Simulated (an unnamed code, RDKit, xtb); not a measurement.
# Isomers of C5H7F3O, a sample narrowed down

A sample of isomers of C5H7F3O is drawn. Aim: find which of them has the lowest free energy at 298.15 K, then its properties. The sample is small against all isomers, and the most stable one of this formula need not be in it.

Plan: many cheap relaxations first (GFN2-xTB), then density-functional screening, relaxation at B3LYP-D3(BJ)/def2-SVP, vibrations (at GFN2-xTB) and a final energy. The numbers are computed, not measured.

## (1) Drawing up candidates

Isomers were taken from a list of plausible structures; this is a sample, not all of them. That gives 4 candidates.

| label | SMILES | spin |
| --- | --- | --- |
| c086 | CC[C@@H](F)C(O)=C(F)F | singlet |
| c553 | CC/C(F)=C(/O)C(F)F | singlet |
| c620 | CC/C(F)=C(\O)C(F)F | singlet |
| c627 | CC[C@@H](F)C(=O)C(F)F | singlet |

Candidates are built by distance geometry, with a force field where one applies, in up to four conformers (letters a to d).

## (2) Cheap relaxation of all starts

All 14 starts are relaxed the same way. One of them, c553c (taken from a list of tautomers, embedded by distance geometry and MMFF94), in full:

File start.xyz:

```xyz
16
c553c
C      3.070852     0.110750     0.956892
C      1.631735    -0.290119     0.589271
C      0.700303     0.814014     0.751326
C      0.124285     1.548429    -0.247468
C      0.450093     1.419387    -1.725953
F      0.267069     1.129323     2.024007
F     -0.542127     0.812974    -2.429500
F      0.631252     2.658120    -2.329783
O     -0.818253     2.609436     0.038092
H      3.388407     0.906492     0.274123
H      3.101991     0.535983     1.948712
H      3.707354    -0.711084     0.895016
H      1.647777    -0.714702    -0.410692
H      1.339433    -1.105095     1.324428
H     -0.933206     2.537572     1.015000
H      1.399819     0.890272    -1.883992
```

On the command line:

```bash
$ xtb start.xyz --gfn 2 --opt
```

Standard output, cut to the lines that bear on the results:

```text
* xtb version 6.7.1
[...]
          :  # basis functions                  43          :
[...]
          :  # electrons                        54          :
[...]
          :  Hamiltonian                  GFN2-xTB          :
[...]
          :  net charge                          0          :
          :  unpaired electrons                  0          :
[...]
   *** convergence criteria satisfied after 11 iterations ***
[...]
   *** GEOMETRY OPTIMIZATION CONVERGED AFTER 43 ITERATIONS ***
[...]
   *** convergence criteria satisfied after 3 iterations ***
[...]
         ::                     SUMMARY                     ::
         :::::::::::::::::::::::::::::::::::::::::::::::::::::
         :: total energy             -32.516143773327 Eh    ::
         :: gradient norm              0.000630703850 Eh/a0 ::
         :: HOMO-LUMO gap              4.634749187379 eV    ::
         ::.................................................::
         :: SCC energy               -32.765091616628 Eh    ::
         :: -> isotropic ES            0.055462041581 Eh    ::
         :: -> anisotropic ES          0.003184735064 Eh    ::
         :: -> anisotropic XC         -0.012439219503 Eh    ::
         :: -> dispersion             -0.009834421038 Eh    ::
         :: repulsion energy           0.248947843301 Eh    ::
         :: add. restraining           0.000000000000 Eh    ::
         :: total charge              -0.000000000000 e     ::
         :::::::::::::::::::::::::::::::::::::::::::::::::::::
[...]
        27        2.0000           -0.4080807             -11.1044 (HOMO)
        28                         -0.2377568              -6.4697 (LUMO)
[...]
     #   Z          covCN         q      C6AA      α(0)
     1   6          3.754    -0.106    22.589     6.777
     2   6          3.803    -0.068    21.798     6.647
     3   6          2.751     0.112    25.520     8.272
     4   6          2.819     0.094    25.907     8.340
     5   6          3.470     0.304    17.688     6.309
     6   9          0.788    -0.236    11.617     4.026
     7   9          0.787    -0.223    11.476     4.002
     8   9          0.787    -0.194    11.176     3.949
     9   8          1.659    -0.355    20.004     6.038
    10   1          0.925     0.038     2.477     2.461
    11   1          0.925     0.055     2.255     2.348
    12   1          0.925     0.051     2.306     2.375
    13   1          0.925     0.059     2.215     2.328
    14   1          0.924     0.074     2.047     2.238
[...]
     #   Z sym  total        # sym  WBO       # sym  WBO       # sym  WBO
 ---------------------------------------------------------------------------
     1   6      3.993 --     2      0.996    10      0.989    11      0.987
                            12      0.985
     2   6      3.991 --     3      1.017     1      0.996    13      0.971
                            14      0.963
     3   6      3.867 --     4      1.727     2      1.017     6      0.937
                             9      0.131
     4   6      3.943 --     3      1.727     9      1.093     5      0.962
     5   6      3.861 --     8      0.975     4      0.962    16      0.941
                             7      0.941
     6   9      1.068 --     3      0.937
     7   9      1.041 --     5      0.941
     8   9      1.071 --     5      0.975
     9   8      2.149 --     4      1.093    15      0.871     3      0.131
[...]
molecular dipole:
                 x           y           z       tot (Debye)
 q only:        0.897      -0.221       0.545
   full:        1.024      -0.255       0.703       3.223
molecular quadrupole (traceless):
[...]
          | TOTAL ENERGY              -32.516143773327 Eh   |
          | GRADIENT NORM               0.000630703850 Eh/α |
          | HOMO-LUMO GAP               4.634749187379 eV   |
           -------------------------------------------------
[...]
```

## (3) Distinct minima at GFN2-xTB

14 of the 14 relaxations converged. 14 distinct structures remain:

| label | start | SMILES after | spin | energy (kcal/mol) |
| --- | --- | --- | --- | --- |
| c620a | drawn | CC/C(F)=C(\O)C(F)F | singlet | 0.0 |
| c620c | drawn | CC/C(F)=C(\O)C(F)F | singlet | 2.1 |
| c627d | drawn | CC[C@@H](F)C(=O)C(F)F | singlet | 2.2 |
| c627c | drawn | CC[C@@H](F)C(=O)C(F)F | singlet | 2.3 |
| c620b | drawn | CC/C(F)=C(\O)C(F)F | singlet | 2.8 |
| c553c | drawn | CC/C(F)=C(/O)C(F)F | singlet | 2.8 |
| c627a | drawn | CC[C@@H](F)C(=O)C(F)F | singlet | 2.9 |
| c086b | drawn | CC[C@@H](F)C(O)=C(F)F | singlet | 2.9 |
| c627b | drawn | CC[C@@H](F)C(=O)C(F)F | singlet | 3.0 |
| c086a | drawn | CC[C@@H](F)C(O)=C(F)F | singlet | 3.1 |
| c553a | drawn | CC/C(F)=C(/O)C(F)F | singlet | 3.9 |
| c553b | drawn | CC/C(F)=C(/O)C(F)F | singlet | 4.0 |
| c086c | drawn | CC[C@@H](F)C(O)=C(F)F | singlet | 4.7 |
| c086d | drawn | CC[C@@H](F)C(O)=C(F)F | singlet | 6.2 |

## (4) Second filter: single points

A choice of the minima (the low ones first, few conformers of a pattern, up to a cap) and the lowest that fell apart get a single point at r2SCAN-D4/def2-SVP on the tight-binding geometry, and one at HF/STO-3G for comparison. Some singlets are also tried as triplets at the same geometry (label ending in t). Within 40 kcal/mol but not screened, among others: c620b, c627a, c627b, c553b, c086c, c086d. The first, c620a:

File input.yaml:

```yaml
crystal:
  periodic: [false, false, false]
  atoms:
    - symbol: C
      position_ang: [-1.222321, -0.051097, -0.705648]
    - symbol: C
      position_ang: [-0.936606, 1.443837, -0.548719]
    - symbol: C
      position_ang: [-0.124932, 1.711574, 0.671703]
    - symbol: C
      position_ang: [1.138792, 2.136756, 0.717948]
    - symbol: C
      position_ang: [1.865708, 2.363144, 2.017200]
    - symbol: F
      position_ang: [-0.761555, 1.473020, 1.845633]
    - symbol: F
      position_ang: [2.995577, 1.604401, 2.065115]
    - symbol: F
      position_ang: [2.302136, 3.649965, 2.095839]
    - symbol: O
      position_ang: [1.833993, 2.393963, -0.425612]
    - symbol: H
      position_ang: [-1.836180, -0.221302, -1.585850]
    - symbol: H
      position_ang: [-0.292780, -0.603656, -0.816358]
    - symbol: H
      position_ang: [-1.750910, -0.428830, 0.165992]
    - symbol: H
      position_ang: [-1.881703, 1.985458, -0.463512]
    - symbol: H
      position_ang: [-0.384047, 1.820092, -1.408405]
    - symbol: H
      position_ang: [2.717579, 2.712626, -0.198421]
    - symbol: H
      position_ang: [1.259175, 2.142569, 2.903564]
basis:
  gaussian: {orbitals: def2-SVP}
hamiltonian: {xc: r2scan, dispersion: d4}
scf: {lower_state_search: off}
output: {orbitals: {seedname: orbitals}}
```

On the command line:

```bash
$ dft run input.yaml --threads 2 --pin off --max-ram 5220MiB --events-out events.jsonl --progress --plain --runs-dir runs
```

Standard output, cut to the lines that bear on the results:

```text
Warning: RAYON_NUM_THREADS=2 ignored (pool sized by the plan → 2); use --threads N
Functional definition: r2SCAN
  name "r2SCAN"
[...]
1783 factors; their error is unknown
[...]
mean field -15476.71370887 eV, -568.7587383076 hartree, gradient 4.7e-6 eV, S^2 0.000000; 0 other end points of the search recorded, 0 dependent functions left out
reference -15476.71371899 eV, -568.7587386797 hartree; 36, 36 occupied and 125, 125 virtual orbitals, 1783 factors
Total energy: -15476.80528919 eV, -568.7621038224 hartree
Checks for a lower state left out: stability, starts, cluster_reference, orbital_swaps, neighbouring_geometries, increment
```

Run time: 5.4 s. Hardware: 2 threads of Arm Neoverse V1, shared host; peak memory 0.21 GiB.

Relative energies in kcal/mol, each column from its lowest structure that stays in one piece:

| label | SMILES | spin | GFN2-xTB | HF/STO-3G | r2SCAN-D4/def2-SVP |
| --- | --- | --- | --- | --- | --- |
| c627c | CC[C@@H](F)C(=O)C(F)F | singlet | 2.3 | 0.0 | 0.0 |
| c627d | CC[C@@H](F)C(=O)C(F)F | singlet | 2.2 | 0.4 | 0.2 |
| c620a | CC/C(F)=C(\O)C(F)F | singlet | 0.0 | 10.6 | 5.8 |
| c553c | CC/C(F)=C(/O)C(F)F | singlet | 2.8 | 12.2 | 8.5 |
| c553a | CC/C(F)=C(/O)C(F)F | singlet | 3.9 | 12.8 | 8.6 |
| c620c | CC/C(F)=C(\O)C(F)F | singlet | 2.1 | 12.2 | 11.0 |
| c086b | CC[C@@H](F)C(O)=C(F)F | singlet | 2.9 | 10.3 | 12.8 |
| c086a | CC[C@@H](F)C(O)=C(F)F | singlet | 3.1 | 10.3 | 13.2 |
| c627ct | CC[C@@H](F)C(=O)C(F)F | triplet | – | – | 75.6 |
| c620at | CC/C(F)=C(\O)C(F)F | triplet | – | – | 93.7 |

Measured from c627c, GFN2-xTB misplaces c086a by 12 kcal/mol against r2SCAN-D4/def2-SVP, so minima dropped on its energies alone could hide the lowest isomer.

## (5) Third filter: density-functional geometries

4 candidates are relaxed at B3LYP-D3(BJ)/def2-SVP (chosen among the lowest in one piece, one conformer a pattern). The first, c627c:

File input.yaml:

```yaml
crystal:
  periodic: [false, false, false]
  atoms:
    - {symbol: C, position_ang: [-1.462919, 1.516829, 1.204159]}
    - {symbol: C, position_ang: [-0.698599, 0.528860, 0.332090]}
    - {symbol: C, position_ang: [-1.617377, -0.098330, -0.725265]}
    - {symbol: C, position_ang: [-0.877168, -1.189387, -1.472600]}
    - {symbol: C, position_ang: [-0.244895, -0.717961, -2.801511]}
    - {symbol: F, position_ang: [-2.047876, 0.866250, -1.609678]}
    - {symbol: F, position_ang: [0.537186, 0.366626, -2.597010]}
    - {symbol: F, position_ang: [0.539577, -1.676917, -3.324163]}
    - {symbol: O, position_ang: [-0.768721, -2.311821, -1.075489]}
    - {symbol: H, position_ang: [-0.785537, 1.978841, 1.916854]}
    - {symbol: H, position_ang: [-2.255503, 1.014465, 1.753782]}
    - {symbol: H, position_ang: [-1.904503, 2.297467, 0.589876]}
    - {symbol: H, position_ang: [-0.283437, -0.277079, 0.938520]}
    - {symbol: H, position_ang: [0.117321, 1.040540, -0.180677]}
    - {symbol: H, position_ang: [-2.515804, -0.518334, -0.255673]}
    - {symbol: H, position_ang: [-1.020158, -0.451604, -3.538732]}
basis:
  gaussian:
    orbitals: def2-SVP
hamiltonian:
  xc: {name: B3LYP}
  dispersion: d3bj
scf:
  lower_state_search: off
relax:
  f_tol: 0.006
```

On the command line:

```bash
$ dft run input.yaml --threads 2 --pin off --max-ram 5220MiB --events-out events.jsonl --progress --plain --runs-dir runs
```

Standard output:

```text
Warning: RAYON_NUM_THREADS=2 ignored (pool sized by the plan → 2); use --threads N
The last accepted step is kept in runs//last_step.txt (removed where the run ends without a failure and the disk answers)
Functional definition: B3LYP
  name "B3LYP"
  parameter a0 = 0.2
  parameter ax = 0.72
  parameter ac = 0.81
  exchange = (1 - a0 - ax)*slater_x + ax*b88_x + a0*exact_x
  correlation = (1 - ac)*vwn_rpa_c + ac*lyp_c
these checks for a lower state are left out or cut short: stability, starts, cluster_reference, orbital_swaps, neighbouring_geometries, increment
1780 factors; integrals over basis functions are off by at most 2.1e-4 eV
mean field evaluation 1: about -15476.0334 eV, gradient 6.4e1 eV
mean field evaluation 2: about -15467.2662 eV, gradient 9.4e1 eV
mean field evaluation 4: about -15484.4838 eV, gradient 4.9e0 eV
mean field evaluation 8: about -15484.5899 eV, gradient 1.4e-1 eV
mean field evaluation 16: about -15484.5899 eV, gradient 2.8e-5 eV
mean field -15484.58988825 eV, -569.0481825610 hartree, gradient 8.8e-6 eV, S^2 0.000000; 0 other end points of the search recorded, 0 dependent functions left out
the calculation of the forces begins
reference -15484.59012671 eV, -569.0481913244 hartree; 36, 36 occupied and 125, 125 virtual orbitals, 1780 factors
relax step   1: F+E_penalty+E_count = -15485.17211696 eV  Δ(F+E_penalty+E_count) = +0.000e0 eV  max|allowed force component| = 7.183e-1 eV/Å  Δτ_max = 0.0000 Å  (16 SCF iters, accepted)
these checks for a lower state are left out or cut short: stability, starts, cluster_reference, orbital_swaps, neighbouring_geometries, increment
1780 factors; integrals over basis functions are off by at most 2.1e-4 eV
mean field -15484.64323293 eV, -569.0501429421 hartree, gradient 1.1e-6 eV, S^2 0.000000; 0 other end points of the search recorded, 0 dependent functions left out
the calculation of the forces begins
reference -15484.64347273 eV, -569.0501517546 hartree; 36, 36 occupied and 125, 125 virtual orbitals, 1780 factors
relax step   2: F+E_penalty+E_count = -15485.22154795 eV  Δ(F+E_penalty+E_count) = -4.943e-2 eV  max|allowed force component| = 3.305e-1 eV/Å  Δτ_max = 0.0494 Å  (22 SCF iters, accepted)
these checks for a lower state are left out or cut short: stability, starts, cluster_reference, orbital_swaps, neighbouring_geometries, increment
1780 factors; integrals over basis functions are off by at most 2.2e-4 eV
mean field evaluation 32: about -15484.6514 eV, gradient 2.1e-6 eV
mean field -15484.65144055 eV, -569.0504445666 hartree, gradient 2.1e-6 eV, S^2 0.000000; 0 other end points of the search recorded, 0 dependent functions left out
the calculation of the forces begins
reference -15484.65168075 eV, -569.0504533938 hartree; 36, 36 occupied and 125, 125 virtual orbitals, 1780 factors
relax step   3: F+E_penalty+E_count = -15485.22895873 eV  Δ(F+E_penalty+E_count) = -7.411e-3 eV  max|allowed force component| = 8.835e-2 eV/Å  Δτ_max = 0.0346 Å  (21 SCF iters, accepted)
[... 5 lines left out ...]
relax step   4: F+E_penalty+E_count = -15485.23033684 eV  Δ(F+E_penalty+E_count) = -1.378e-3 eV  max|allowed force component| = 5.069e-2 eV/Å  Δτ_max = 0.0160 Å  (21 SCF iters, accepted)
[... 5 lines left out ...]
relax step   5: F+E_penalty+E_count = -15485.23150316 eV  Δ(F+E_penalty+E_count) = -1.166e-3 eV  max|allowed force component| = 6.386e-2 eV/Å  Δτ_max = 0.0287 Å  (21 SCF iters, accepted)
[... 5 lines left out ...]
relax step   6: F+E_penalty+E_count = -15485.23248510 eV  Δ(F+E_penalty+E_count) = -9.819e-4 eV  max|allowed force component| = 6.187e-2 eV/Å  Δτ_max = 0.0372 Å  (21 SCF iters, accepted)
[... 5 lines left out ...]
relax step   7: F+E_penalty+E_count = -15485.23281815 eV  Δ(F+E_penalty+E_count) = -3.331e-4 eV  max|allowed force component| = 2.400e-2 eV/Å  Δτ_max = 0.0202 Å  (21 SCF iters, accepted)
[... 6 lines left out ...]
relax step   8: F+E_penalty+E_count = -15485.23294842 eV  Δ(F+E_penalty+E_count) = -1.303e-4 eV  max|allowed force component| = 7.619e-3 eV/Å  Δτ_max = 0.0103 Å  (22 SCF iters, accepted)
[... 5 lines left out ...]
relax step   9: F+E_penalty+E_count = -15485.23297246 eV  Δ(F+E_penalty+E_count) = -2.404e-5 eV  max|allowed force component| = 1.401e-2 eV/Å  Δτ_max = 0.0075 Å  (16 SCF iters, accepted)
these checks for a lower state are left out or cut short: stability, starts, cluster_reference, orbital_swaps, neighbouring_geometries, increment
1780 factors; integrals over basis functions are off by at most 2.2e-4 eV
mean field -15484.65556087 eV, -569.0505959854 hartree, gradient 1.4e-6 eV, S^2 0.000000; 0 other end points of the search recorded, 0 dependent functions left out
the calculation of the forces begins
reference -15484.65580108 eV, -569.0506048132 hartree; 36, 36 occupied and 125, 125 virtual orbitals, 1780 factors
relax step  10: F+E_penalty+E_count = -15485.23299342 eV  Δ(F+E_penalty+E_count) = -2.096e-5 eV  max|allowed force component| = 4.075e-3 eV/Å  Δτ_max = 0.0038 Å  (15 SCF iters, accepted)
Total energy: -15485.23323364 eV, -569.0718250681 hartree
Atom 0 at    -1.476955     1.552842     1.198427 Å, force     0.000033    -0.000142     0.001232 eV/Å
Atom 1 at    -0.721857     0.512167     0.375770 Å, force    -0.001655    -0.000391    -0.002152 eV/Å
Atom 2 at    -1.592643    -0.121879    -0.704204 Å, force     0.002970     0.000162     0.002471 eV/Å
Atom 3 at    -0.824375    -1.172895    -1.493502 Å, force    -0.002099     0.003600    -0.004075 eV/Å
Atom 4 at    -0.263326    -0.716511    -2.856921 Å, force     0.000994    -0.000078     0.002592 eV/Å
Atom 5 at    -2.057481     0.853707    -1.580510 Å, force    -0.000277     0.000450    -0.000073 eV/Å
Atom 6 at     0.583563     0.328048    -2.623732 Å, force    -0.001500    -0.001634    -0.000653 eV/Å
Atom 7 at     0.427976    -1.717294    -3.425199 Å, force     0.001953    -0.000809    -0.001159 eV/Å
Atom 8 at    -0.629033    -2.279888    -1.066876 Å, force     0.001044    -0.002148     0.001257 eV/Å
Atom 9 at    -0.816155     2.011998     1.948869 Å, force    -0.000214    -0.000153    -0.000059 eV/Å
Atom 10 at    -2.330614     1.100542     1.729118 Å, force    -0.000204     0.000149    -0.000041 eV/Å
Atom 11 at    -1.866182     2.352264     0.550816 Å, force     0.000152    -0.000231    -0.000246 eV/Å
Atom 12 at    -0.349267    -0.305873     1.013851 Å, force    -0.000369     0.000233     0.000206 eV/Å
Atom 13 at     0.154561     0.963695    -0.116214 Å, force     0.000142    -0.000195    -0.000317 eV/Å
Atom 14 at    -2.469789    -0.617000    -0.251797 Å, force    -0.000112     0.000552     0.000128 eV/Å
Atom 15 at    -1.056836    -0.375479    -3.543413 Å, force    -0.000859     0.000635     0.000891 eV/Å
Dipole moment:    -0.300016     0.277692     0.244525 e Å
Checks for a lower state left out: stability, starts, cluster_reference, orbital_swaps, neighbouring_geometries, increment
```

Wall time 67 s (2 threads of Arm Neoverse V1, shared host); peak memory 0.45 GiB.

Energy change by step (eV): 0.0000, -0.0494, -0.0568, -0.0582, -0.0594, -0.0604, -0.0607, -0.0608, -0.0609, -0.0609.

After the run. Bond lengths: C1–C2 1.526 Å, C2–C3 1.525 Å, C3–C4 1.522 Å, C4–C5 1.543 Å, C3–F6 1.391 Å, C5–F7 1.365 Å, C5–F8 1.343 Å, C4–O9 1.202 Å, C1–H10 1.100 Å, C1–H11 1.102 Å, C1–H12 1.100 Å, C2–H13 1.102 Å, C2–H14 1.102 Å, C3–H15 1.104 Å, C5–H16 1.103 Å. Some angles: C1–C2–C3 112.5°, C2–C3–C4 111.5°, C2–C3–F6 110.2°, C4–C3–F6 109.0°, C3–C4–C5 115.9°, C3–C4–O9 122.3°, C5–C4–O9 121.8°, C4–C5–F7 107.5°, C4–C5–F8 109.9°, F7–C5–F8 108.9°.

## (6) The relaxed candidates

| label | spin | r2SCAN-D4/def2-SVP (kcal/mol) | B3LYP-D3(BJ)/def2-SVP, relaxed (kcal/mol) | time |
| --- | --- | --- | --- | --- |
| c627c | singlet | 0.0 | 0.0 | 67 s |
| c553c | singlet | 8.5 | 5.8 | 5.4 min |
| c620a | singlet | 5.8 | 6.2 | 95 s |
| c086b | singlet | 12.8 | 13.4 | 68 s |

c627c: Bond lengths: C1–C2 1.526 Å, C2–C3 1.525 Å, C3–C4 1.522 Å, C4–C5 1.543 Å, C3–F6 1.391 Å, C5–F7 1.365 Å, C5–F8 1.343 Å, C4–O9 1.202 Å, C1–H10 1.100 Å, C1–H11 1.102 Å, C1–H12 1.100 Å, C2–H13 1.102 Å, C2–H14 1.102 Å, C3–H15 1.104 Å, C5–H16 1.103 Å. Some angles: C1–C2–C3 112.5°, C2–C3–C4 111.5°, C2–C3–F6 110.2°, C4–C3–F6 109.0°, C3–C4–C5 115.9°, C3–C4–O9 122.3°, C5–C4–O9 121.8°, C4–C5–F7 107.5°, C4–C5–F8 109.9°, F7–C5–F8 108.9°.

c553c: Bond lengths: C1–C2 1.535 Å, C2–C3 1.488 Å, C3–C4 1.341 Å, C4–C5 1.504 Å, C3–F6 1.365 Å, C5–F7 1.364 Å, C5–F8 1.363 Å, C4–O9 1.361 Å, C1–H10 1.101 Å, C1–H11 1.101 Å, C1–H12 1.101 Å, C2–H13 1.098 Å, C2–H14 1.105 Å, O9–H15 0.969 Å, C5–H16 1.103 Å. Some angles: C1–C2–C3 112.8°, C2–C3–C4 129.5°, C2–C3–F6 114.4°, C4–C3–F6 116.0°, C3–C4–C5 123.6°, C3–C4–O9 123.8°, C5–C4–O9 112.7°, C4–C5–F7 111.4°, C4–C5–F8 111.7°, F7–C5–F8 106.5°.

c620a: Bond lengths: C1–C2 1.535 Å, C2–C3 1.488 Å, C3–C4 1.342 Å, C4–C5 1.497 Å, C3–F6 1.356 Å, C5–F7 1.360 Å, C5–F8 1.376 Å, C4–O9 1.364 Å, C1–H10 1.101 Å, C1–H11 1.101 Å, C1–H12 1.101 Å, C2–H13 1.105 Å, C2–H14 1.099 Å, O9–H15 0.970 Å, C5–H16 1.099 Å. Some angles: C1–C2–C3 112.9°, C2–C3–C4 127.6°, C2–C3–F6 114.3°, C4–C3–F6 118.0°, C3–C4–C5 122.5°, C3–C4–O9 121.3°, C5–C4–O9 116.2°, C4–C5–F7 111.6°, C4–C5–F8 107.7°, F7–C5–F8 106.2°.

c086b: Bond lengths: C1–C2 1.526 Å, C2–C3 1.523 Å, C3–C4 1.499 Å, C4–C5 1.336 Å, C3–F6 1.394 Å, C5–F7 1.321 Å, C5–F8 1.332 Å, C4–O9 1.363 Å, C1–H10 1.101 Å, C1–H11 1.100 Å, C1–H12 1.103 Å, C2–H13 1.101 Å, C2–H14 1.102 Å, C3–H15 1.102 Å, O9–H16 0.967 Å. Some angles: C1–C2–C3 113.3°, C2–C3–C4 112.9°, C2–C3–F6 108.3°, C4–C3–F6 109.1°, C3–C4–C5 122.5°, C3–C4–O9 115.1°, C5–C4–O9 122.3°, C4–C5–F7 125.9°, C4–C5–F8 122.5°, F7–C5–F8 111.6°.

[end of part 1 of 2]
